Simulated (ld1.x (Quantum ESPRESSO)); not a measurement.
# Nb: an input that ld1.x accepts and what odd changes do to it, part 2 of 2

A potential is built and tested first. Its input is then changed in one place at a time, on purpose and often against sense, to learn how the program reacts.

ld1.x (Quantum ESPRESSO) 7.5; PW91, scalar-relativistic. The steps go on from the part before.

## Step 5: Plane-wave convergence, by spherical Bessel functions

A separate test, outside the generator: the pseudo-atom's Hamiltonian at the reference potential is diagonalised in spherical Bessel functions j_l(qr) that vanish at 20 bohr, with q² up to the cutoff.

No cutoffs are read. The overlap operator is not positive in s, p (lowest eigenvalue -0.076), so the test is not defined there. The ghost test is not conclusive.

## Step 6: Odd change: mesh end rmax=10.0

The input, Nb.in:

```
 &input
   title='Nb', zed=41., rel=1, dft='PW91', iswitch=3, rmax=10.0,
   config='[Kr] 4d4 5s1 5p0',
   nld=3, rlderiv=2.45, eminld=-6.0, emaxld=5.0, deld=0.02
 /
 &inputp
   pseudotype=3, lpaw=.true., tm=.true., lloc=-1, rcloc=1.45,
   nlcc=.false.,
   which_augfun='BESSEL', rmatch_augfun=1.40,
   file_pseudopw='Nb.UPF', file_wfcaegen='ae.wfc', file_wfcncgen='nc.wfc', file_beta='beta', file_chi='chi', file_wfcusgen='us.wfc'
 /
6
4S  1  0   2.00   0.00  2.15  2.25  0.0
5S  2  0   1.00   0.00  2.15  2.25  0.0
4P  2  1   6.00   0.00  1.75  2.00  0.0
5P  3  1   0.00   0.00  1.75  2.00  0.0
4D  3  2   4.00   0.00  1.35  1.65  0.0
4D  3  2   0.00   0.45  1.35  1.65  0.0
 &test
   configts(1)='4s2 4p6 4d4 5s1 5p0'
 /
```

Run with:

```console
$ ld1.x < Nb.in > Nb.out
```

Output in Nb.out (without the banner and most projector matrices):

```text
[... the first 122 lines are left out ...]
     2 0     5S   1( 1.00)       -0.29423       -0.29892        0.00469
     3 1     5P   1( 0.00)       -0.08129       -0.08660        0.00531  !

     eps = 7.9E-13  iter =201

     Etot =   -7640.590711 Ry,   -3820.295355 Ha, -103955.532490 eV
     Etotps =  -334.888599 Ry,    -167.444300 Ha,   -4556.391515 eV

     Ekin =     163.068823 Ry,      81.534411 Ha,    2218.664360 eV
     Encl =    -352.032081 Ry,    -176.016041 Ha,   -4789.640467 eV
     Ehrt =      92.792082 Ry,      46.396041 Ha,    1262.500586 eV
     Ecxc =    -238.717423 Ry,    -119.358711 Ha,   -3247.915994 eV

     ---------------------- End of pseudopotential test ----------------------
```

Wall time 1.8 s (1 thread, shared host).

The program runs through. The occupied levels of its test differ from the all-electron ones by at most 0.00595 Ry, against 0.00001 Ry before the change. Levels of the reference alone can't show what the change does to scattering or transferability.

## Step 7: Changed on purpose: augmentation radius set to 7.00 bohr

The input, Nb.in:

```
 &input
   title='Nb', zed=41., rel=1, dft='PW91', iswitch=3,
   config='[Kr] 4d4 5s1 5p0',
   nld=3, rlderiv=2.45, eminld=-6.0, emaxld=5.0, deld=0.02
 /
 &inputp
   pseudotype=3, lpaw=.true., tm=.true., lloc=-1, rcloc=1.45,
   nlcc=.false.,
   which_augfun='BESSEL', rmatch_augfun=7.00,
   file_pseudopw='Nb.UPF', file_wfcaegen='ae.wfc', file_wfcncgen='nc.wfc', file_beta='beta', file_chi='chi', file_wfcusgen='us.wfc'
 /
6
4S  1  0   2.00   0.00  2.15  2.25  0.0
5S  2  0   1.00   0.00  2.15  2.25  0.0
4P  2  1   6.00   0.00  1.75  2.00  0.0
5P  3  1   0.00   0.00  1.75  2.00  0.0
4D  3  2   4.00   0.00  1.35  1.65  0.0
4D  3  2   0.00   0.45  1.35  1.65  0.0
 &test
   configts(1)='4s2 4p6 4d4 5s1 5p0'
 /
```

Run with:

```console
$ ld1.x < Nb.in > Nb.out
```

Output in Nb.out (without the banner and most projector matrices):

```text
[... the first 75 lines are left out ...]
     2 0     5S   1( 1.00)       -0.29624       -0.29619       -0.00005
     3 1     5P   1( 0.00)       -0.08474       -0.08474       -0.00000

     eps = 7.3E-12  iter =201

     Etot =   -7640.591466 Ry,   -3820.295733 Ha, -103955.542763 eV
     Etotps =  -334.887831 Ry,    -167.443916 Ha,   -4556.381062 eV

     Ekin =     163.067434 Ry,      81.533717 Ha,    2218.645460 eV
     Encl =    -352.068096 Ry,    -176.034048 Ha,   -4790.130474 eV
     Ehrt =      92.833067 Ry,      46.416534 Ha,    1263.058225 eV
     Ecxc =    -238.720236 Ry,    -119.360118 Ha,   -3247.954273 eV

     ---------------------- End of pseudopotential test ----------------------
```

Wall time 2.1 s (1 thread, shared host).

The program runs through. The occupied levels of its test differ from the all-electron ones by at most 0.00006 Ry, against 0.00001 Ry before the change. Levels of the reference alone can't show what the change does to scattering or transferability.

## Step 8: Changed on purpose: mixing beta=0.7

The input, Nb.in:

```
 &input
   title='Nb', zed=41., rel=1, dft='PW91', iswitch=3, beta=0.7,
   config='[Kr] 4d4 5s1 5p0',
   nld=3, rlderiv=2.45, eminld=-6.0, emaxld=5.0, deld=0.02
 /
 &inputp
   pseudotype=3, lpaw=.true., tm=.true., lloc=-1, rcloc=1.45,
   nlcc=.false.,
   which_augfun='BESSEL', rmatch_augfun=1.40,
   file_pseudopw='Nb.UPF', file_wfcaegen='ae.wfc', file_wfcncgen='nc.wfc', file_beta='beta', file_chi='chi', file_wfcusgen='us.wfc'
 /
6
4S  1  0   2.00   0.00  2.15  2.25  0.0
5S  2  0   1.00   0.00  2.15  2.25  0.0
4P  2  1   6.00   0.00  1.75  2.00  0.0
5P  3  1   0.00   0.00  1.75  2.00  0.0
4D  3  2   4.00   0.00  1.35  1.65  0.0
4D  3  2   0.00   0.45  1.35  1.65  0.0
 &test
   configts(1)='4s2 4p6 4d4 5s1 5p0'
 /
```

Run with:

```console
$ ld1.x < Nb.in > Nb.out
```

What the program wrote to Nb.out (without the banner and most projector matrices):

```text
[... the first 122 lines are left out ...]
     2 0     5S   1( 1.00)       -0.29624       -0.29624       -0.00000
     3 1     5P   1( 0.00)       -0.08474       -0.08474       -0.00000

     eps = 7.2E-13  iter =201

     Etot =   -7640.591461 Ry,   -3820.295731 Ha, -103955.542700 eV
     Etotps =  -334.887835 Ry,    -167.443917 Ha,   -4556.381113 eV

     Ekin =     163.079765 Ry,      81.539883 Ha,    2218.813239 eV
     Encl =    -352.080638 Ry,    -176.040319 Ha,   -4790.301110 eV
     Ehrt =      92.833668 Ry,      46.416834 Ha,    1263.066396 eV
     Ecxc =    -238.720630 Ry,    -119.360315 Ha,   -3247.959639 eV

     ---------------------- End of pseudopotential test ----------------------
```

Wall time 2 s (1 thread, shared host).

The program runs through. The occupied levels of its test differ from the all-electron ones by at most 0.00001 Ry, against 0.00001 Ry before the change. Levels of the reference alone can't show what the change does to scattering or transferability.

## Step 9: How each run ended

What follows sums up all 2 parts.

The unchanged input:

| quantity | value |
| --- | --- |
| cutoffs | not determined |
| bound ghosts | not determined |
| largest test error (AE − PS) | -9.3 meV, for 4s2 4p5 4d4 5s1 5p0 (one of 8 tests with a warning) |
| largest phase difference near zero energy, channels read | 0.000 rad |
| lowest eigenvalue of the overlap (Bessel basis) | -0.076 (p) |

| odd change | end |
| --- | --- |
| mesh end rmax=10.0 | ran through |
| augmentation radius set to 7.00 bohr | ran through |
| mixing beta=0.7 | ran through |

The unchanged input by itself. The overlap operator is not positive definite in s, p, so a plane-wave run would break down once the basis is large enough. The worst unpolarised test, 4s2 4p5 4d4 5s1 5p0, is off by 9.3 meV on 39.8 eV; by total energies transferability rates as good. No cutoffs are read. Ghosts could not be judged.

3 of the 3 changed inputs ran to the end; their files were not put through the further tests.
